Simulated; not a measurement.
# K3Al: the cost of one run

Method: DFT PBE, scalar-relativistic, plane waves, PAW.

## Step 1: The starting structure

It takes space group R-3c (No. 167, trigonal). The conventional cell has a = 7.211 Å, b = 7.211 Å, c = 18.203 Å, α = 90.00°, β = 90.00°, γ = 120.00°. K (site symmetry 2) is surrounded by 2 Al at 2.63 Å. Al (site symmetry -3) has 6 K at 2.63 Å as nearest neighbours.

Structure file:

```xyz
8
Lattice="3.6055 2.0816 6.0676 -3.6055 2.0816 6.0676 0.0000 -4.1633 6.0676" Properties=species:S:1:pos:R:3 pbc="T T T"
K    -0.5228   -2.0816    7.5845
K     2.0641    0.5881    7.5845
K    -1.5413    1.4936    7.5845
K     0.5228    2.0816   10.6183
K    -2.0641   -0.5881   10.6183
K     1.5413   -1.4936   10.6183
Al    0.0000    0.0000    9.1014
Al    0.0000    0.0000    0.0000
```

(A quick probe on a coarse mesh, which set the mesh and smearing, is not shown.)

## Step 3: Coarse relaxation

input.yaml reads:

```yaml
crystal:
  lattice:
    - [3.6054919962, 2.0816317745, 6.0676241821]
    - [-3.6054919962, 2.0816317745, 6.0676241821]
    - [0.0, -4.1632635491, 6.0676241821]
  atoms:
    - { symbol: K, position: [0.1775, 0.3225, 0.75] }
    - { symbol: K, position: [0.75, 0.1775, 0.3225] }
    - { symbol: K, position: [0.3225, 0.75, 0.1775] }
    - { symbol: K, position: [0.8225, 0.6775, 0.25] }
    - { symbol: K, position: [0.25, 0.8225, 0.6775] }
    - { symbol: K, position: [0.6775, 0.25, 0.8225] }
    - { symbol: Al, position: [0.5, 0.5, 0.5] }
    - { symbol: Al, position: [0.0, 0.0, 0.0] }
basis:
  ecutwfc: 420
kpoints:
  mp_grid: { grid: [3, 3, 3] }
hamiltonian:
  xc: pbe
scf:
  occupations: { method: gaussian, width: 0.1 }
  lower_state_search: "off"
output:
  forces: true
  stress: true
  eigenvalues: true
relax:
  adjacent_minimum: "off"
  f_tol: 0.04
  max_steps: 70
  cell: { stress_tol: 0.4 }
```

Run with:

```bash
> dft run input.yaml --threads 1 --pin off --max-ram 2560MiB --backend cpu --events-out ev --progress --plain --runs-dir out
```

**Question.** How long does this run take on 1 thread of Intel Xeon Platinum 8375C at 2.90GHz (Ice Lake), shared host, and how much memory does it need?

About 34 s, with a peak of 0.64 GiB.
